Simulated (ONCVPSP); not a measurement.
# An ONCV potential for N, from input to tests

Aim: build the potential from the settings below, then test how well it stands in for the atom: other configurations, scattering, ghost states and the plane-wave cutoff that it needs.

Program: ONCVPSP 4.0.1. Reference atom: PBE, non-relativistic, spherical and spin-unpolarised. All values are calculated.

**1. The atom and the settings**

Typed settings, in words:

- element: nitrogen (N, Z = 7)
- type: optimised norm-conserving Vanderbilt (ONCV)
- frozen core: [He]
- valence charge: 5
- reference configuration: 2s1 2p4
- partial waves: 2s: rc 1.15 bohr, ncon 4, nbas 8, qcut 4.4 1/bohr, 1 projector; 2p: rc 1.75 bohr, ncon 3, nbas 7, qcut 7.2 1/bohr, 2 projectors, debl 3.3 Ha; d scattering state at 0.03 Ha: rc 1.85 bohr, ncon 5, nbas 9, qcut 6.1 1/bohr, 2 projectors, debl 2.5 Ha
- local potential: polynomial inside 1.00 bohr (lpopt 5, dvloc0 -1 Ha)
- core correction: Teter function, fcfact 2.5, rcfact 1.75

The outer shells as boxes (Hund's rule for the drawing; the calculation is spin-unpolarised):

```
[He] core
2s [↑ ]
2p [↑↓][↑ ][↑ ]
```

An earlier all-electron run gives the scale for the radii.

All-electron outer shells of the reference configuration (PBE, non-relativistic, ld1.x):

```csv
shell,level (eV),outermost node (bohr),outermost maximum (bohr)
1s,-385.30,–,0.15
2s,-19.00,0.32,1.02
2p,-7.51,–,0.97
```

**2. Generating the potential**

The input, N.dat:

```
# ATOM AND REFERENCE CONFIGURATION
# atsym  z   nc   nv     iexc    psfile
  N 7.00    1    2        4      upf
#
#   n    l    f
    1    0    2.00
    2    0    1.00
    2    1    4.00
#
# PSEUDOPOTENTIAL AND OPTIMIZATION
# lmax
    2
#
#   l,   rc,      ep,       ncon, nbas, qcut
    0    1.15    0.00    4    8    4.40
    1    1.75    0.00    3    7    7.20
    2    1.85    0.03    5    9    6.10
#
# LOCAL POTENTIAL
# lloc, lpopt,  rc(5),   dvloc0
    4    5    1.00   -1.00
#
# VANDERBILT-KLEINMAN-BYLANDER PROJECTORs
# l, nproj, debl
    0    1    3.00
    1    2    3.30
    2    2    2.50
#
# MODEL CORE CHARGE
# icmod, fcfact, rcfact
    3    2.50    1.75
#
# LOG DERIVATIVE ANALYSIS
# epsh1, epsh2, depsh
   -2.00    5.00    0.02
#
# OUTPUT GRID
# rlmax, drl
    6.00    0.01
#
# TEST CONFIGURATIONS
# ncnf
    4
# nvcnf
#   n    l    f
    2
    2    0    2.00
    2    1    3.00
#
    2
    2    0    2.00
    2    1    2.00
#
    2
    2    0    2.00
    2    1    1.00
#
    2
    2    0    0.00
    2    1    5.00
#
```

Command:

```console
oncvpspnr.x < N.dat > N.out
```

Output in N.out (without the consistency checks and plot data):

```text
ONCVPSP  (Optimized Norm-Conservinng Vanderbilt PSeudopotential)
scalar-relativistic version 4.0.1

#   n    l    f        energy (Ha)
    1    0    2.00    -1.4159339E+01
    2    0    1.00    -6.9830628E-01
    2    1    4.00    -2.7602689E-01

Reference configufation results
  iterations    24
  all-electron total energy (Ha)   -5.39991895D+01

Begin loop to  construct optimized pseudo wave functions
and semi-local pseudopoentials for all angular momenta

Calculating optimized projector #   1

 for l=   0

    Fraction of norm inside rc  0.449993
    Optimizing pswf for qcut=   4.40 a_B^-1,  ecut=   9.70 Ha
    Residual kinetic energy error=  1.26D-02 Ha

    Energy error per electron        Cutoff
         Ha          eV             Ha
         0.01000     0.27211       10.94
         0.00100     0.02721      103.88
         0.00010     0.00272      132.48
         0.00001     0.00027      176.78

   Wellstate for l =  1  n =  5
     eigenvalue =   3.0240
     asymptotic potential =   3.5240
     half-point radius =  3.9417

Calculating optimized projector #   1

 for l=   1

    Fraction of norm inside rc  0.710995
    Optimizing pswf for qcut=   7.19 a_B^-1,  ecut=  25.84 Ha
    Residual kinetic energy error=  2.96D-06 Ha

    Energy error per electron        Cutoff
         Ha          eV             Ha
         0.01000     0.27211       13.98
         0.00100     0.02721       18.27
         0.00010     0.00272       21.54
         0.00001     0.00027       24.18

Calculating optimized projector #   2

 for l=   1

    Fraction of norm inside rc  0.138699
    Optimizing pswf for qcut=   7.19 a_B^-1,  ecut=  25.84 Ha
    Residual kinetic energy error=  7.91D-05 Ha

    Energy error per electron        Cutoff
         Ha          eV             Ha
         0.01000     0.27211       17.14
         0.00100     0.02721       21.65
         0.00010     0.00272       26.00
         0.00001     0.00027       68.29

   Wellstate for l =  2  n =  3
     eigenvalue =   0.0300
     asymptotic potential =   0.5300
     half-point radius = 60.1372

   Wellstate for l =  2  n =  4
     eigenvalue =   2.5300
     asymptotic potential =   3.0300
     half-point radius =  2.9367

Calculating optimized projector #   1

 for l=   2

    Fraction of norm inside rc  0.000018
    Optimizing pswf for qcut=   6.09 a_B^-1,  ecut=  18.55 Ha
    Residual kinetic energy error=  2.64D-07 Ha

    Energy error per electron        Cutoff
         Ha          eV             Ha
         0.01000     0.27211        0.00
         0.00100     0.02721        0.06
         0.00010     0.00272        0.24
         0.00001     0.00027        0.92

Calculating optimized projector #   2

 for l=   2

    Fraction of norm inside rc  0.348612
    Optimizing pswf for qcut=   6.09 a_B^-1,  ecut=  18.55 Ha
    Residual kinetic energy error=  5.16D-04 Ha

    Energy error per electron        Cutoff
         Ha          eV             Ha
         0.01000     0.27211       12.60
         0.00100     0.02721       17.41
         0.00010     0.00272       23.97
         0.00001     0.00027       86.87

Construct Vanderbilt / Kleinmman-Bylander projectors

B matrix Hermiticity error, ll=   1
   1   2    1.3639E-08

  Orthonormal projector coefficients -1.5566E+00 -9.5329E-01

B matrix Hermiticity error, ll=   2
   1   2   -7.0821E-11

  Orthonormal projector coefficients -1.7683E+01 -1.2721E+00

Model core correction analysis
  based on d2Exc/dn_idn_j

d2excae - all-electron derivatives

   -5.356439D-02   -4.532751D-02
   -4.533092D-02   -4.243562D-02

d2excps - pseudofunction derivatives with no core correction

   -5.352172D-02   -4.638205D-02
   -4.638819D-02   -4.389216D-02

rms 2nd derivative error    1.043219E-03

rmatch, rhocmatch    0.4663    5.0890

Teter function model core charge with specified parameters

d2excps - pseudofunction derivatives with core correction

   -4.878405D-02   -4.465846D-02
   -4.465963D-02   -4.258864D-02

rms 2nd derivative error    2.437891E-03

Pseudoatom total energy   -9.151188

Diagnostic tests using Vanderbilt-Kleinman-Bylander pseudopotentials
  1 or more projectors used as specified by nproj input data

   l    rcore       rmatch      e in        delta e   norm test  slope test

   0   1.1507464   1.1856856  -0.6983063   0.0000000   1.0000000   1.0000001

   1   1.7596904   1.8131184  -0.2760269  -0.0000156   0.9999833   0.9999380
   1   1.7596904   1.8131184   3.0239731  -0.0001161   1.0000037   1.0000037

   2   1.8570265   1.9134098   0.0300000   0.0000000   1.0000003   1.0000003
   2   1.8570265   1.9134098   2.5300000   0.0000000   1.0000001   1.0000001

 Testing for bound ghosts
   n   l    E NL Schr. Eq   E Basis Diag.   E Cutoff

   1   0       -0.698306       -0.683721    141.21

   2   1       -0.276042       -0.273702     71.69

       2                       -0.113053    127.40  WARNING - GHOST(-)

 Testing for highly-localized positive-energy ghosts
       l    <radius>/rc     E Basis Diag.   E Cutoff

Test configuration 0

   n   l     f        eae           eps        diff
   1   0  2.0000  -14.15933918
   2   0  1.0000   -0.69830628   -0.69830625    3.50D-08
   2   1  4.0000   -0.27602689   -0.27604247   -1.56D-05

    Total energies and differences
      AE_ref= -5.39991895D+01  AE_tst= -5.39991895D+01  dif=  0.00D+00
      PS_ref= -9.15118803D+00  PS_tst= -9.15118803D+00  dif= -2.49D-14
      PSP excitation error=  2.49D-14

Test configuration 1

   n   l     f        eae           eps        diff
   1   0  2.0000  -14.12923920
   2   0  2.0000   -0.68198129   -0.68032901    1.65D-03
   2   1  3.0000   -0.26072515   -0.25900690    1.72D-03

    Total energies and differences
      AE_ref= -5.39991895D+01  AE_tst= -5.44209729D+01  dif= -4.22D-01
      PS_ref= -9.15118803D+00  PS_tst= -9.57295228D+00  dif= -4.22D-01
      PSP excitation error= -1.92D-05

Test configuration 2

   n   l     f        eae           eps        diff
   1   0  2.0000  -14.75249381
   2   0  2.0000   -1.19191688   -1.18659736    5.32D-03
   2   1  2.0000   -0.76046786   -0.75078711    9.68D-03

    Total energies and differences
      AE_ref= -5.39991895D+01  AE_tst= -5.39212953D+01  dif=  7.79D-02
      PS_ref= -9.15118803D+00  PS_tst= -9.07824356D+00  dif=  7.29D-02
      PSP excitation error=  4.95D-03

Test configuration 3

   n   l     f        eae           eps        diff
   1   0  2.0000  -15.56777800
   2   0  2.0000   -1.80531178   -1.79006254    1.52D-02
   2   1  1.0000   -1.37863810   -1.34744234    3.12D-02

    Total energies and differences
      AE_ref= -5.39991895D+01  AE_tst= -5.28607623D+01  dif=  1.14D+00
      PS_ref= -9.15118803D+00  PS_tst= -8.03663220D+00  dif=  1.11D+00
      PSP excitation error=  2.39D-02

Test configuration 4

   n   l     f        eae           eps        diff
   1   0  2.0000  -14.18724322
   2   1  5.0000   -0.29006243   -0.29134785   -1.29D-03

    Total energies and differences
      AE_ref= -5.39991895D+01  AE_tst= -5.35764658D+01  dif=  4.23D-01
      PS_ref= -9.15118803D+00  PS_tst= -8.72856240D+00  dif=  4.23D-01
      PSP excitation error=  9.81D-05
```

The banner says scalar-relativistic, but this is the non-relativistic program.

Run time: 2.2 s. Hardware: 1 thread, shared host.

All-electron and pseudo partial waves u(r) = r·R(r), from the program's wave files:

| r (bohr) | 2p AE | 2p PS | 2s AE | 2s PS |
| --- | --- | --- | --- | --- |
| 0.093 | 0.0647 | 0.0234 | -0.3765 | 0.1073 |
| 0.185 | 0.1920 | 0.0896 | -0.3211 | 0.2071 |
| 0.278 | 0.3308 | 0.1914 | -0.1081 | 0.3053 |
| 0.370 | 0.4556 | 0.3141 | 0.1358 | 0.4051 |
| 0.463 | 0.5605 | 0.4457 | 0.3624 | 0.5039 |
| 0.555 | 0.6422 | 0.5695 | 0.5471 | 0.5902 |
| 0.648 | 0.7038 | 0.6767 | 0.6898 | 0.6667 |
| 0.740 | 0.7457 | 0.7574 | 0.7895 | 0.7412 |
| 0.833 | 0.7712 | 0.8104 | 0.8534 | 0.8151 |
| 0.925 | 0.7827 | 0.8356 | 0.8866 | 0.8704 |
| 1.018 | 0.7829 | 0.8376 | 0.8959 | 0.8932 |
| 1.110 | 0.7744 | 0.8223 | 0.8868 | 0.8867 |
| 1.203 | 0.7589 | 0.7954 | 0.8637 | 0.8637 |
| 1.295 | 0.7386 | 0.7630 | 0.8313 | 0.8313 |
| 1.388 | 0.7145 | 0.7282 | 0.7919 | 0.7919 |
| 1.480 | 0.6881 | 0.6944 | 0.7488 | 0.7488 |
| 1.573 | 0.6598 | 0.6617 | 0.7029 | 0.7029 |
| 1.665 | 0.6309 | 0.6311 | 0.6568 | 0.6568 |
| 1.758 | 0.6012 | 0.6012 | 0.6105 | 0.6105 |
| 1.850 | 0.5719 | 0.5719 | 0.5657 | 0.5657 |
| 1.943 | 0.5427 | 0.5427 | 0.5220 | 0.5220 |
| 2.035 | 0.5144 | 0.5144 | 0.4808 | 0.4808 |
| 2.128 | 0.4865 | 0.4866 | 0.4413 | 0.4413 |
| 2.220 | 0.4599 | 0.4599 | 0.4047 | 0.4047 |
| 2.313 | 0.4340 | 0.4340 | 0.3700 | 0.3700 |
| 2.405 | 0.4094 | 0.4094 | 0.3381 | 0.3381 |

Densities times 4π (e/bohr³); a dash where the program caps the true core:

| r (bohr) | pseudo valence | true core | model core |
| --- | --- | --- | --- |
| 0.093 | 1.584 | – | 12.21 |
| 0.278 | 3.102 | – | 8.778 |
| 0.463 | 4.891 | 5.316 | 4.441 |
| 0.648 | 5.421 | 0.5257 | 1.496 |
| 0.833 | 4.744 | 0.05464 | 0.2969 |
| 1.018 | 3.478 | 0.005858 | 0.02461 |
| 1.203 | 2.265 | 0.0006463 | 5.463e-05 |
| 1.388 | 1.427 | 7.287e-05 | 0.0002517 |
| 1.573 | 0.9077 | 8.387e-06 | 1.207e-05 |
| 1.758 | 0.5884 | 1.016e-06 | 1.152e-05 |
| 1.943 | 0.3843 | 1e-07 | 2.605e-06 |
| 2.128 | 0.2521 | 0 | 7.769e-07 |
| 2.313 | 0.1664 | 0 | 6.296e-07 |

**3. The configuration tests of the same run**

Excitation and ionisation energies from 2s1 2p4, with the error of the potential.

```tsv
valence configuration	charge	ΔE all-electron (eV)	error AE − PS (meV)
2s2 2p3	0	-11.477	-0.5
2s2 2p2	+1	2.120	+135
2s2 2p1	+2	30.979	+650
2s0 2p5	0	11.503	+2.7
```

**4. Does it scatter like the atom?**

Taken from the files of the generation run. The phase is arctan(r·R′/R) of the radial function R, unwrapped, with energies in Ha. A pole is an energy at which the radial function vanishes at the test radius. The pseudo phase is shifted by a multiple of π to meet the all-electron one at the reference energy. Levels narrower than the energy grid can be missing from the poles. Where the grid stepped over a known ghost or core level, its pole and its step of π were put in at the level's energy. The last column is the largest difference on the grid between −0.5 and +0.5 Ha.

| channel | radius (bohr) | reference (Ha) | poles AE | poles PS | window around the reference with phases within 0.05 rad (Ha) | largest difference near zero (rad) |
| --- | --- | --- | --- | --- | --- | --- |
| s | 1.16 | -0.70 | 2.62 | 2.26 | below 2.8 | 0.005 |
| p | 1.78 | -0.28 | 0.29 | 0.29 | the whole range | 0.000 |
| d | 1.88 | 0.03 | 3.02 | -0.11, 3.02 | -0.1 to 4.6 | 3.140 |

Phases (rad) along the scan:

| E (Ha) | d AE | d PS | p AE | p PS |
| --- | --- | --- | --- | --- |
| -1.98 | 1.262 | 4.403 | 1.127 | 1.127 |
| -1.62 | 1.231 | 4.372 | 1.033 | 1.033 |
| -1.26 | 1.191 | 4.331 | 0.858 | 0.858 |
| -0.90 | 1.135 | 4.275 | 0.439 | 0.440 |
| -0.54 | 1.052 | 4.193 | -0.524 | -0.524 |
| -0.18 | 0.921 | 4.061 | -1.225 | -1.225 |
| 0.18 | 0.687 | 0.687 | -1.512 | -1.512 |
| 0.54 | 0.238 | 0.241 | -1.681 | -1.681 |
| 0.90 | -0.427 | -0.422 | -1.832 | -1.831 |
| 1.26 | -0.930 | -0.927 | -2.027 | -2.026 |
| 1.62 | -1.197 | -1.196 | -2.384 | -2.382 |
| 1.98 | -1.348 | -1.348 | -3.115 | -3.112 |
| 2.34 | -1.446 | -1.446 | -3.862 | -3.861 |
| 2.70 | -1.518 | -1.518 | -4.218 | -4.218 |
| 3.06 | -1.578 | -1.577 | -4.390 | -4.390 |
| 3.42 | -1.635 | -1.633 | -4.490 | -4.490 |
| 3.78 | -1.697 | -1.691 | -4.557 | -4.557 |
| 4.14 | -1.777 | -1.761 | -4.606 | -4.605 |
| 4.50 | -1.899 | -1.858 | -4.645 | -4.644 |
| 4.86 | -2.146 | -2.018 | -4.678 | -4.676 |

**5. Convergence and ghost test**

From the same output: the cutoffs (Ha) at which the residual kinetic energy of the hardest occupied pseudo-wave falls to 1 and 0.1 mHa per electron are 104 Ha and 132 Ha.

The program's own ghost test: GHOST(-) flagged for d at -3.1 eV; no localised positive-energy state flagged.

Cutoff (Ha) at which the first wave of each channel reaches a given error (Ha per electron):

| error | s | p | d |
| --- | --- | --- | --- |
| 1.0e-02 | 10.9 | 14.0 | 0.0 |
| 3.2e-03 | 34.3 | 16.2 | 0.0 |
| 1.0e-03 | 103.9 | 18.3 | 0.1 |
| 3.2e-04 | 122.0 | 20.0 | 0.1 |
| 1.0e-04 | 132.5 | 21.5 | 0.2 |
| 3.2e-05 | 142.4 | 22.8 | 0.4 |
| 1.0e-05 | 176.8 | 24.2 | 0.9 |

**6. Results**

```
                                                quantity                  value
  cutoffs for 1 and 0.1 mHa per electron, occupied waves      104 Ha and 132 Ha
                                            bound ghosts          d at -3.08 eV
                                          GHOST(+) flags     none at low energy
                            largest test error (AE − PS)  +650 meV, for 2s2 2p1
largest phase difference near zero energy, channels read              3.140 rad
 rms error of d²Exc/dn², without and with the model core      1.04 and 2.44 mHa
```

**Reading.** A bound ghost (d) makes it unfit for use: electrons can fall into a state that the atom doesn't have. By total energies transferability is poor: the largest error is 650 meV on 31.0 eV, for 2s2 2p1. By its cutoff, 104 Ha for the looser tolerance, it is very hard. At the looser tolerance the 2s wave is the slowest; 2p needs 18 Ha. Of the channels read, d scatters worst near zero energy, by up to 3.14 rad. A step near π is an extra or missing state, not a misfit of shape. The pseudo curves have a pole with no partner nearby in the atom's: d at -0.11 Ha. These are tests on the free atom; a crystal test is still owed.
